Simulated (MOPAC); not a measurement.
# C2H5BF (SMILES CC[B]F): PM3 (COSMO thf)

We compute a geometry optimisation of C2H5BF. 

The results are computed with MOPAC 23.2.5.

5 further runs of the same task are left out: 2 that didn't finish, 3 set aside as unsound or not needed.

## 1. The molecule

C2H5BF: 9 atoms, total charge 0, spin state doublet. As SMILES, `CC[B]F`. The coordinates come from a GFN2-xTB relaxation. This is one conformer, not always the lowest. The run starts from this shape.

Bond lengths: C1–C2 1.528 Å, C2–B3 1.583 Å, B3–F4 1.318 Å, C1–H5 1.087 Å, C1–H6 1.088 Å, C1–H7 1.087 Å, C2–H8 1.096 Å, C2–H9 1.096 Å. Some angles: C1–C2–B3 118.3°, C2–B3–F4 118.1°, C1–C2–H8 109.0°, C1–C2–H9 109.0°, B3–C2–H8 107.0°, B3–C2–H9 107.0°, C2–C1–H5 110.6°, C2–C1–H6 110.8°, C2–C1–H7 110.6°, H8–C2–H9 106.0°.

## 2. A structure relaxation at PM3 (COSMO thf)

mol.mop reads:

```
UHF DOUBLET EPS=7.43 GNORM=1 LBFGS CYCLES=200 PM3 AUX(PRECISION=6) THREADS=1
C2H5BF

C
C 1 r2
B 2 r3 1 a3
F 3 r4 2 a4 1 d4
H 1 r5 2 a5 3 d5
H 1 r6 5 a6 2 d6
H 1 r7 5 a7 6 d7
H 2 r8 1 a8 5 d8
H 2 r9 8 a9 1 d9

r2 1.527892
r3 1.583480
a3 118.285670
r4 1.318419
a4 118.104260
d4 -179.949820
r5 1.087065
a5 110.593170
d5 59.835130
r6 1.088035
a6 108.274140
d6 -121.545730
r7 1.087121
a7 108.199260
d7 -117.177320
r8 1.096180
a8 108.954710
d8 -177.754870
r9 1.096140
a9 105.953310
d9 -117.094550
```

Run with:

```bash
$ mopac mol.mop
```

mol.out:

```text
MOPAC v23.2.5
PM3 CALCULATION RESULTS
[...]
 *  GNORM      - EXIT WHEN GRADIENT NORM DROPS BELOW 1.000
[...]
           Empirical Formula: C2 H5 B F  =     9 atoms
      MOLECULAR POINT GROUP   :   Cs
[...]
 CYCLE:     1 TIME:   0.008 TIME LEFT:  2.00D  GRAD.:    44.043 HEAT: -57.65734
[...]
 CYCLE:    12 TIME:   0.004 TIME LEFT:  2.00D  GRAD.:     0.694 HEAT: -63.51874
[...]
     HERBERTS TEST WAS SATISFIED IN BFGS
     SCF FIELD WAS ACHIEVED
[...]
          FINAL HEAT OF FORMATION =        -63.51874 KCAL/MOL =    -265.76242 KJ/MOL
          VAN DER WAALS AREA      =        101.46 SQUARE ANGSTROMS
          DIELECTRIC ENERGY       =         -0.08811 EV
          COSMO AREA              =        101.46 SQUARE ANGSTROMS
          COSMO VOLUME            =         84.73 CUBIC ANGSTROMS
          GRADIENT NORM           =          0.69391          =       0.23130 PER ATOM
          IONIZATION POTENTIAL    =         10.261213 EV
          ALPHA SOMO LUMO (EV)    =        -10.261  1.198
          BETA  SOMO LUMO (EV)    =        -12.140  0.902
          NO. OF ALPHA ELECTRONS  =         12
          NO. OF BETA  ELECTRONS  =         11
          MOLECULAR WEIGHT        =         58.8699         POINT GROUP:  Cs
[...]
                             CARTESIAN COORDINATES
   1    C        0.000000000     0.000000000     0.000000000
   2    C        1.510028344     0.000000000     0.000000000
   3    B        2.062746580     1.395223965     0.000000000
   4    F        3.252509925     1.930484067     0.001382659
   5    H       -0.406240868     0.502248801    -0.887944832
   6    H       -0.394105703    -1.024798028     0.004509516
   7    H       -0.406879368     0.512588105     0.881609674
   8    H        1.915077003    -0.533569826     0.885729417
   9    H        1.913667369    -0.530820841    -0.888097955
           Empirical Formula: C2 H5 B F  =     9 atoms
      MOLECULAR POINT GROUP   :   Cs
[...]
              NET ATOMIC CHARGES AND DIPOLE CONTRIBUTIONS
  ATOM NO.   TYPE          CHARGE      No. of ELECS.   s-Pop       p-Pop
    1          C          -0.064507        4.0645     1.12560     2.93891
    2          C          -0.185340        4.1853     1.13484     3.05050
    3          B          -0.005162        3.0052     1.32813     1.67703
    4          F          -0.071015        7.0710     1.59827     5.47274
    5          H           0.039430        0.9606     0.96057
    6          H           0.036154        0.9638     0.96385
    7          H           0.039810        0.9602     0.96019
    8          H           0.105494        0.8945     0.89451
    9          H           0.105137        0.8949     0.89486
 DIPOLE           X         Y         Z       TOTAL
 POINT-CHG.    -0.791    -1.216     0.001     1.451
 HYBRID         0.830    -0.690     0.003     1.079
 SUM            0.039    -1.906     0.004     1.907
[...]
                    (S**2)  =    0.753827
[...]
 * JOB ENDED NORMALLY *
[...]
```

It took 0.1 s on 1 thread of Intel Xeon Platinum 8259CL at 2.50GHz (Skylake/Cascade Lake), shared host.

Step by step:

| step | energy from the first frame kept (eV) |
| --- | --- |
| 0 | 0.0000 |
| 1 | -0.0008 |
| 2 | -0.1581 |
| 3 | -0.2008 |
| 4 | -0.2415 |
| 5 | -0.2472 |
| 6 | -0.2519 |
| 7 | -0.2519 |
| 8 | -0.2532 |
| 9 | -0.2539 |
| 10 | -0.2541 |
| 11 | -0.2542 |

After the run. Bond lengths: C1–C2 1.510 Å, C2–B3 1.501 Å, B3–F4 1.305 Å, C1–H5 1.098 Å, C1–H6 1.098 Å, C1–H7 1.098 Å, C2–H8 1.111 Å, C2–H9 1.111 Å. Some angles: C1–C2–B3 111.6°, C2–B3–F4 135.8°, C1–C2–H8 111.4°, C1–C2–H9 111.3°, B3–C2–H8 108.2°, B3–C2–H9 108.1°, C2–C1–H5 111.7°, C2–C1–H6 111.0°, C2–C1–H7 111.8°, H8–C2–H9 106.0°.

## 3. Summary of results

At PM3 (COSMO thf):

```
                  quantity           value
             dipole moment          1.91 D
HOMO energy (over α and β)       -10.26 eV
LUMO energy (over α and β)         0.90 eV
         heat of formation  -63.5 kcal/mol
                      ⟨S²⟩           0.754
```

**Reading.** At the final geometry: Bond lengths: C1–C2 1.510 Å, C2–B3 1.501 Å, B3–F4 1.305 Å, C1–H5 1.098 Å, C1–H6 1.098 Å, C1–H7 1.098 Å, C2–H8 1.111 Å, C2–H9 1.111 Å. Some angles: C1–C2–B3 111.6°, C2–B3–F4 135.8°, C1–C2–H8 111.4°, C1–C2–H9 111.3°, B3–C2–H8 108.2°, B3–C2–H9 108.1°, C2–C1–H5 111.7°, C2–C1–H6 111.0°, C2–C1–H7 111.8°, H8–C2–H9 106.0°. The optimisation took 11 steps and changed the energy by -0.254 eV.
